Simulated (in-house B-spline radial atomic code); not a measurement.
# At⁺: numerical settings, good and bad

Which of these inputs for At⁺ still give the converged answer?

Method: non-relativistic Hartree-Fock, spin-polarised, average of configuration, point nucleus, basis-set limit. Code: in-house B-spline radial atomic code version 1.

## Step 1: The atom as given

* element: astatine (Z = 85)
* charge: +1
* electrons: 84
* configuration: [Xe] 4f14 5d10 6s2 6p4
* Hamiltonian: non-relativistic
* nucleus: point

Outer shells as boxes (Hund's rule):

[Xe] 4f14 5d10 6s2 6p4
```
[Xe] core
4f [↑↓][↑↓][↑↓][↑↓][↑↓][↑↓][↑↓]
5d [↑↓][↑↓][↑↓][↑↓][↑↓]
6s [↑↓]
6p [↑↓][↑ ][↑ ]
```

Where spins are not typed, each open shell is filled with up spins first.

A run counts as converged when the orbital gradient is under the tolerance times 85 hartree (or under the basis's noise floor) and the energy moved by less than 1e-8 hartree times the root of its size. Energy differences under 6e-05 hartree are noise.

The run's settings:

```ini
Z = 85
electrons = 84.0
configuration = [Xe] 4f14 5d10 6s2 6p4
hamiltonian = nr
method = hf
spin_polarised = True
knot_spacing = 0.22
spline_order = 8
gauss_points = 12
box_radius = 35.29
max_iterations = 70
damping = 0.5
damped_steps = 3
diis_vectors = 10
tolerance = 1e-08
start = Thomas-Fermi
```

This reference run was done before. Its total energy is -21266.548452 hartree, and its levels are (the highest eight at most):

```tsv
orbital	occupation	energy (eV)	<r> (bohr)
5p up	3	-139.80	0.9365
5p down	3	-139.39	0.9375
5d up	5	-64.321	1.105
5d down	5	-63.994	1.098
6s up	1	-30.817	2.205
6s down	1	-26.045	2.203
6p up	3	-19.095	2.538
6p down	1	-16.829	2.598
```

## Step 2: Spline order 10; box radius 1.41; cap on iterations 75; number of damped steps 1; starting potential bare nucleus

The run's settings:

```ini
Z = 85
electrons = 84.0
configuration = [Xe] 4f14 5d10 6s2 6p4
hamiltonian = nr
method = hf
spin_polarised = True
knot_spacing = 0.22
spline_order = 10
gauss_points = 12
box_radius = 1.41
max_iterations = 75
damping = 0.5
damped_steps = 1
diis_vectors = 10
tolerance = 1e-08
start = bare nucleus
```

Command:

```console
> python run_scf.py task.json out
```

One command runs all members of the session, one after another, from task.json.

Results of the run (chosen fields of its result record, rounded):

```text
{
  "status": "converged",
  "warnings": ["4s up reaches the box edge", "4s down reaches the box edge", "4p up reaches the box edge", "4p down reaches the box edge", "4d up reaches the box edge", "4d down reaches the box edge", "5s up reaches the box edge", "5s down reaches the box edge", "5p up has a positive eigenvalue: unbound, held by the box", "5p down has a positive eigenvalue: unbound, held by the box", "4f up reaches the box edge", "4f down reaches the box edge", "5d up has a positive eigenvalue: unbound, held by the box", "5d down has a positive eigenvalue: unbound, held by the box", "6s up has a positive eigenvalue: unbound, held by the box", "6s down has a positive eigenvalue: unbound, held by the box", "6p up has a positive eigenvalue: unbound, held by the box", "6p down has a positive eigenvalue: unbound, held by the box"],
  "scf [iteration, energy, orbital gradient]": [
    [1, -18703.3880066, 18.9],
    [2, -20438.3331553, 8.24],
    [3, -20907.7855612, 4.87],
    [4, -21155.3760427, 0.568],
    [5, -21157.0228899, 0.0549],
    [6, -21157.0826726, 0.0145],
    [7, -21157.0845022, 0.000315],
    [8, -21157.0845031, 0.000148],
    [9, -21157.0845033, 7.89e-07]
  ],
  "energy [hartree]": {"total": -21157.0845033, "kinetic": 21625.0917576, "nuclear": -51340.4395516, "coulomb": 8950.53389233, "exact_exchange": -392.270601621},
  "orbitals [hartree, bohr; first row names the columns]": [
    ["name", "occ", "eps", "<r>"],
    ["1s up", 1.0, -3143.8041, 0.017801],
    ["1s down", 1.0, -3143.7524, 0.017801],
    ["2s up", 1.0, -533.76549, 0.074736],
    ["2s down", 1.0, -533.73556, 0.074733],
    ["2p up", 3.0, -513.70866, 0.063156],
    ["2p down", 3.0, -513.658, 0.06316],
    ["3s up", 1.0, -126.47098, 0.18731],
    ["3s down", 1.0, -126.42708, 0.1873],
    ["3p up", 3.0, -116.83169, 0.17826],
    ["3p down", 3.0, -116.76734, 0.17831],
    ["3d up", 5.0, -98.994801, 0.15537],
    ["3d down", 5.0, -98.961642, 0.15537],
    ["4s up", 1.0, -25.767917, 0.40837],
    ["4s down", 1.0, -25.691209, 0.40843],
    ["4p up", 3.0, -21.430293, 0.41111],
    ["4p down", 3.0, -21.335331, 0.41169],
    ["4d up", 5.0, -13.402401, 0.41615],
    ["4d down", 5.0, -13.34673, 0.41613],
    ["5s up", 1.0, -1.2334259, 0.81323],
    ["5s down", 1.0, -1.1323936, 0.81497],
    ["5p up", 3.0, 0.5752234, 0.8279],
    ["5p down", 3.0, 0.68777624, 0.83229],
    ["4f up", 7.0, -2.4113758, 0.42814],
    ["4f down", 7.0, -2.3735182, 0.42795],
    ["5d up", 5.0, 3.9950473, 0.85211],
    ["5d down", 5.0, 4.0602344, 0.85201],
    ["6s up", 1.0, 13.226285, 0.86741],
    ["6s down", 1.0, 13.672112, 0.86632],
    ["6p up", 3.0, 15.002856, 0.8565],
    ["6p down", 1.0, 15.203108, 0.85194]
  ],
  "sum_r [bohr^k]": {"-1": 604.0052, "1": 37.28585, "2": 26.18426},
  "energy_minus_base [hartree]": 109.463949
}
```

It took 0.28 s on 1 thread, shared host.

energy_minus_base is the energy less that of the reference run.

It converged, but the warnings show orbitals that are unbound or carry amplitude at the edge of the box (from a small box or a coarse basis), so the numbers can't be trusted as the atom's.

## Step 3: Knot spacing (logarithmic) 0.15; spline order 6; cap on iterations 50; damping (share of the old matrix) 0.95; number of DIIS vectors 20

The run's settings:

```ini
Z = 85
electrons = 84.0
configuration = [Xe] 4f14 5d10 6s2 6p4
hamiltonian = nr
method = hf
spin_polarised = True
knot_spacing = 0.15
spline_order = 6
gauss_points = 12
box_radius = 35.29
max_iterations = 50
damping = 0.95
damped_steps = 3
diis_vectors = 20
tolerance = 1e-08
start = Thomas-Fermi
```

Result record:

```text
{
  "status": "converged",
  "scf [iteration, energy, orbital gradient]": [
    [1, -21264.1040195, 0.806],
    [2, -21265.8499885, 0.149],
    [3, -21265.9617732, 0.136],
    [4, -21266.0556721, 0.125],
    [5, -21266.2875742, 0.0906],
    [6, -21266.547643, 0.00442],
    [7, -21266.5484069, 0.000636],
    [8, -21266.5484481, 0.000217],
    [9, -21266.5484519, 2.52e-05],
    [10, -21266.5484519, 2.8e-06],
    [11, -21266.5484519, 5.28e-07]
  ],
  "energy [hartree]": {"total": -21266.5484519, "kinetic": 21266.5482923, "nuclear": -50540.657968, "coulomb": 8387.54112739, "exact_exchange": -379.979903535},
  "orbitals [hartree, bohr; first row names the columns]": [
    ["name", "occ", "eps", "<r>"],
    ["1s up", 1.0, -3152.9584, 0.0178],
    ["1s down", 1.0, -3152.9555, 0.0178],
    ["2s up", 1.0, -542.33363, 0.074706],
    ["2s down", 1.0, -542.33257, 0.074706],
    ["2p up", 3.0, -522.37979, 0.06313],
    ["2p down", 3.0, -522.37749, 0.063131],
    ["3s up", 1.0, -134.32937, 0.18706],
    ["3s down", 1.0, -134.32716, 0.18706],
    ["3p up", 3.0, -124.73978, 0.17802],
    ["3p down", 3.0, -124.73626, 0.17802],
    ["3d up", 5.0, -107.06723, 0.15505],
    ["3d down", 5.0, -107.06586, 0.15505],
    ["4s up", 1.0, -32.771582, 0.40467],
    ["4s down", 1.0, -32.766633, 0.40466],
    ["4p up", 3.0, -28.43602, 0.40649],
    ["4p down", 3.0, -28.42961, 0.40653],
    ["4d up", 5.0, -20.455843, 0.40798],
    ["4d down", 5.0, -20.452837, 0.40795],
    ["5s up", 1.0, -6.7589741, 0.88288],
    ["5s down", 1.0, -6.7453562, 0.88331],
    ["5p up", 3.0, -5.1375825, 0.93652],
    ["5p down", 3.0, -5.1225433, 0.93753],
    ["4f up", 7.0, -9.5032962, 0.40843],
    ["4f down", 7.0, -9.5011475, 0.4084],
    ["5d up", 5.0, -2.3637699, 1.1054],
    ["5d down", 5.0, -2.3517312, 1.0976],
    ["6s up", 1.0, -1.1325209, 2.2049],
    ["6s down", 1.0, -0.95712997, 2.2029],
    ["6p up", 3.0, -0.70171282, 2.5383],
    ["6p down", 1.0, -0.61844667, 2.5977]
  ],
  "sum_r [bohr^k]": {"-1": 594.596, "1": 49.62603, "2": 68.54669},
  "energy_minus_base [hartree]": -6.99692464e-08
}
```

Wall time 0.6 s (1 thread, shared host).

## Step 4: Box radius 2.12; first knot 0.0353; cap on iterations 75

The run's settings:

```ini
Z = 85
electrons = 84.0
configuration = [Xe] 4f14 5d10 6s2 6p4
hamiltonian = nr
method = hf
spin_polarised = True
knot_spacing = 0.22
spline_order = 8
gauss_points = 12
box_radius = 2.12
first_knot = 0.0353
max_iterations = 75
damping = 0.5
damped_steps = 3
diis_vectors = 10
tolerance = 1e-08
start = Thomas-Fermi
```

Result record:

```text
{
  "status": "converged",
  "warnings": ["5s up reaches the box edge", "5s down reaches the box edge", "5p up reaches the box edge", "5p down reaches the box edge", "4f up reaches the box edge", "4f down reaches the box edge", "5d up reaches the box edge", "5d down reaches the box edge", "6s up has a positive eigenvalue: unbound, held by the box", "6s down has a positive eigenvalue: unbound, held by the box", "6p up has a positive eigenvalue: unbound, held by the box", "6p down has a positive eigenvalue: unbound, held by the box"],
  "scf [iteration, energy, orbital gradient]": [
    [1, -21248.1399769, 3.59],
    [2, -21249.4977913, 0.117],
    [3, -21249.5900024, 0.0393],
    [4, -21249.5970721, 0.0152],
    [5, -21249.5981667, 0.00295],
    [6, -21249.5982205, 0.000442],
    [7, -21249.598223, 4.68e-05],
    [8, -21249.598223, 2.79e-06],
    [9, -21249.598223, 2.57e-07]
  ],
  "energy [hartree]": {"total": -21249.598223, "kinetic": 21331.9156271, "nuclear": -50761.2551738, "coulomb": 8563.0331559, "exact_exchange": -383.291832293},
  "orbitals [hartree, bohr; first row names the columns]": [
    ["name", "occ", "eps", "<r>"],
    ["1s up", 1.0, -3150.414, 0.0178],
    ["1s down", 1.0, -3150.3962, 0.0178],
    ["2s up", 1.0, -539.90526, 0.074711],
    ["2s down", 1.0, -539.89549, 0.07471],
    ["2p up", 3.0, -519.93481, 0.063134],
    ["2p down", 3.0, -519.91781, 0.063135],
    ["3s up", 1.0, -132.00523, 0.18709],
    ["3s down", 1.0, -131.98997, 0.18709],
    ["3p up", 3.0, -122.40937, 0.17804],
    ["3p down", 3.0, -122.38671, 0.17806],
    ["3d up", 5.0, -104.70728, 0.1551],
    ["3d down", 5.0, -104.69629, 0.1551],
    ["4s up", 1.0, -30.579498, 0.40512],
    ["4s down", 1.0, -30.547543, 0.40511],
    ["4p up", 3.0, -26.242104, 0.40705],
    ["4p down", 3.0, -26.201958, 0.40727],
    ["4d up", 5.0, -18.240427, 0.4093],
    ["4d down", 5.0, -18.218046, 0.40919],
    ["5s up", 1.0, -5.0166208, 0.89127],
    ["5s down", 1.0, -4.94234, 0.89383],
    ["5p up", 3.0, -3.4161502, 0.94347],
    ["5p down", 3.0, -3.3378636, 0.95007],
    ["4f up", 7.0, -7.2812427, 0.41178],
    ["4f down", 7.0, -7.2659518, 0.41158],
    ["5d up", 5.0, -0.63400618, 1.0668],
    ["5d down", 5.0, -0.58432556, 1.0624],
    ["6s up", 1.0, 1.6752991, 1.3447],
    ["6s down", 1.0, 1.9810908, 1.3421],
    ["6p up", 3.0, 2.7017676, 1.335],
    ["6p down", 1.0, 2.8461113, 1.3289]
  ],
  "sum_r [bohr^k]": {"-1": 597.1912, "1": 42.79917, "2": 39.05557},
  "energy_minus_base [hartree]": 16.9502288
}
```

Wall time 0.18 s (1 thread, shared host).

It converged, but the warnings show orbitals that are unbound or carry amplitude at the edge of the box (from a small box or a coarse basis), so the numbers can't be trusted as the atom's.

## Step 5: Knot spacing (logarithmic) 2; cap on iterations 75; damping (share of the old matrix) 0; number of damped steps 0; convergence tolerance 1e-10

The run's settings:

```ini
Z = 85
electrons = 84.0
configuration = [Xe] 4f14 5d10 6s2 6p4
hamiltonian = nr
method = hf
spin_polarised = True
knot_spacing = 2.0
spline_order = 8
gauss_points = 12
box_radius = 35.29
max_iterations = 75
damping = 0
damped_steps = 0
diis_vectors = 10
tolerance = 1e-10
start = Thomas-Fermi
```

Result record:

```text
{
  "status": "converged",
  "warnings": ["2p up reaches the box edge", "2p down reaches the box edge", "3s up reaches the box edge", "3s down reaches the box edge", "3p up reaches the box edge", "3p down reaches the box edge", "3d up reaches the box edge", "3d down reaches the box edge", "4s up reaches the box edge", "4s down reaches the box edge", "4p up reaches the box edge", "4p down reaches the box edge", "4d up reaches the box edge", "4d down reaches the box edge", "5s up reaches the box edge", "5s down reaches the box edge", "5p up reaches the box edge", "5p down reaches the box edge", "4f up reaches the box edge", "4f down reaches the box edge", "5d up reaches the box edge", "5d down reaches the box edge", "6s up reaches the box edge", "6s down reaches the box edge", "6p up reaches the box edge", "6p down reaches the box edge"],
  "scf [iteration, energy, orbital gradient]": [
    [1, -17700.3400711, 13.9],
    [2, -17911.5168417, 1.92],
    [3, -17912.7422584, 0.115],
    [4, -17912.7690164, 0.00656],
    [5, -17912.7699271, 0.00185],
    [6, -17912.7699817, 0.000205],
    [7, -17912.7699824, 3.07e-05],
    [8, -17912.7699824, 1.87e-06],
    [9, -17912.7699824, 1.43e-06],
    [10, -17912.7699824, 1.31e-06],
    [11, -17912.7699824, 1.22e-06],
    [12, -17912.7699824, 8.95e-08],
    [13, -17912.7699824, 7.13e-09]
  ],
  "energy [hartree]": {"total": -17912.7699824, "kinetic": 19815.8748692, "nuclear": -42474.1812823, "coulomb": 5001.36203139, "exact_exchange": -255.825600659},
  "orbitals [hartree, bohr; first row names the columns]": [
    ["name", "occ", "eps", "<r>"],
    ["1s up", 1.0, -2966.4081, 0.019392],
    ["1s down", 1.0, -2966.4079, 0.019392],
    ["2s up", 1.0, -442.0434, 0.11189],
    ["2s down", 1.0, -442.04322, 0.11189],
    ["2p up", 3.0, -552.64509, 0.1289],
    ["2p down", 3.0, -552.64475, 0.1289],
    ["3s up", 1.0, -90.213154, 0.48061],
    ["3s down", 1.0, -90.212212, 0.48061],
    ["3p up", 3.0, -103.78169, 0.51483],
    ["3p down", 3.0, -103.78053, 0.51484],
    ["3d up", 5.0, -113.61511, 0.40522],
    ["3d down", 5.0, -113.61465, 0.40522],
    ["4s up", 1.0, -19.165572, 1.1657],
    ["4s down", 1.0, -19.162875, 1.1658],
    ["4p up", 3.0, -20.180366, 1.1736],
    ["4p down", 3.0, -20.17797, 1.1738],
    ["4d up", 5.0, -19.74306, 1.1077],
    ["4d down", 5.0, -19.741696, 1.1077],
    ["5s up", 1.0, -4.0145353, 2.1498],
    ["5s down", 1.0, -4.0099936, 2.1512],
    ["5p up", 3.0, -3.9687099, 2.1385],
    ["5p down", 3.0, -3.9651947, 2.1396],
    ["4f up", 7.0, -47.69155, 0.3982],
    ["4f down", 7.0, -47.691316, 0.3982],
    ["5d up", 5.0, -3.4464336, 2.0955],
    ["5d down", 5.0, -3.4437565, 2.0963],
    ["6s up", 1.0, -0.85173481, 3.6034],
    ["6s down", 1.0, -0.71100422, 3.6404],
    ["6p up", 3.0, -0.73124021, 3.5969],
    ["6p down", 1.0, -0.6596701, 3.6251]
  ],
  "sum_r [bohr^k]": {"-1": 499.6963, "1": 94.91806, "2": 281.0406},
  "energy_minus_base [hartree]": 3353.77847
}
```

Run time: 0.23 s. Hardware: 1 thread, shared host.

It converged, but the warnings show orbitals that are unbound or carry amplitude at the edge of the box (from a small box or a coarse basis), so the numbers can't be trusted as the atom's.

## Step 6: What each setting did

| run | outcome | iterations | energy less the reference (hartree) |
| --- | --- | --- | --- |
| reference | converged | 11 | 0 |
| spline order 10; box radius 1.41; cap on iterations 75; number of damped steps 1; starting potential bare nucleus | converged | 9 | +109 |
| knot spacing (logarithmic) 0.15; spline order 6; cap on iterations 50; damping (share of the old matrix) 0.95; number of DIIS vectors 20 | converged | 11 | below noise |
| box radius 2.12; first knot 0.0353; cap on iterations 75 | converged | 9 | +17 |
| knot spacing (logarithmic) 2; cap on iterations 75; damping (share of the old matrix) 0; number of damped steps 0; convergence tolerance 1e-10 | converged | 13 | +3.35e+03 |

What this shows: Of 4 changed inputs, 1 gave the reference energy within 6e-05 hartree and 3 converged to another value. The worst converged miss is +3.35e+03 hartree (knot spacing (logarithmic) 2; cap on iterations 75; damping (share of the old matrix) 0; number of damped steps 0; convergence tolerance 1e-10): that the iterations converge says nothing of the basis, the quadrature or the box.
